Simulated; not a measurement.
# Ba2CuSeO2: the cost of one run

Computed with an electronic-structure code (DFT PBE+U, scalar-relativistic, plane waves, PAW, unless a step's input says otherwise).

2 further runs of the same task are left out: 2 that didn't finish.

## Step 1: The structure to begin with

It takes space group P4/mmm (No. 123, tetragonal). The conventional cell has a = 4.053 Å, b = 4.053 Å, c = 7.562 Å, α = 90.00°, β = 90.00°, γ = 90.00°. Ba (site symmetry 4mm) has 4 O at 2.76 Å and 4 Cu at 3.43 Å and 4 Se at 3.44 Å as nearest neighbours. Cu (site symmetry 4/mmm) has 4 O at 2.03 Å as nearest neighbours. Around Se (site symmetry 4/mmm) lie 8 Ba at 3.44 Å and 2 Cu at 3.78 Å. Around O (site symmetry mmm) lie 2 Cu at 2.03 Å and 4 Ba at 2.76 Å.

As a file:

```
CELL_PARAMETERS angstrom
4.05273 0.00000 0.00000
0.00000 4.05273 0.00000
0.00000 0.00000 7.56178
ATOMIC_POSITIONS crystal
Ba 0.50000 0.50000 0.74875
Ba 0.50000 0.50000 0.25125
Cu 0.00000 0.00000 0.50000
Se 0.00000 0.00000 0.00000
O 0.00000 0.50000 0.50000
O 0.50000 0.00000 0.50000
```

The structure comes from the Materials Project (structure only).

(A quick probe on a coarse mesh, which set the mesh and smearing, is not shown.)

## Step 3: The relaxation

Contents of input.yaml:

```yaml
crystal:
  lattice:
    - [4.052729, 0.0, 0.0]
    - [0.0, 4.052729, 0.0]
    - [0.0, 0.0, 7.561782]
  atoms:
    - { symbol: Ba, position: [0.5, 0.5, 0.748754] }
    - { symbol: Ba, position: [0.5, 0.5, 0.251246] }
    - { symbol: Cu, position: [0.0, 0.0, 0.5], spin: 0.12 }
    - { symbol: Se, position: [0.0, 0.0, 0.0] }
    - { symbol: O, position: [0.0, 0.5, 0.5] }
    - { symbol: O, position: [0.5, 0.0, 0.5] }
basis:
  ecutwfc: 420
kpoints:
  mp_grid: { grid: [10, 10, 6] }
hamiltonian:
  xc: pbe
  hubbard: { sites: [{ species: Cu, l: d, u_eff: 4.0 }] }
scf:
  occupations: { method: gaussian, width: 0.1 }
output:
  forces: true
  stress: true
  eigenvalues: true
  populations: true
magnetization:
  spin_polarized: true
relax:
  adjacent_minimum: "off"
  f_tol: 0.005
  max_steps: 80
  cell: { stress_tol: 0.05 }
```

Run with:

```bash
$ dft run input.yaml --threads 1 --pin off --max-ram 2560MiB --backend cpu --events-out ev --progress --plain --runs-dir out
```

What time and memory should one allow on 1 thread of Intel Xeon Platinum 8375C at 2.90GHz (Ice Lake), shared host?

About 7.9 min, with a peak of 1.2 GiB.
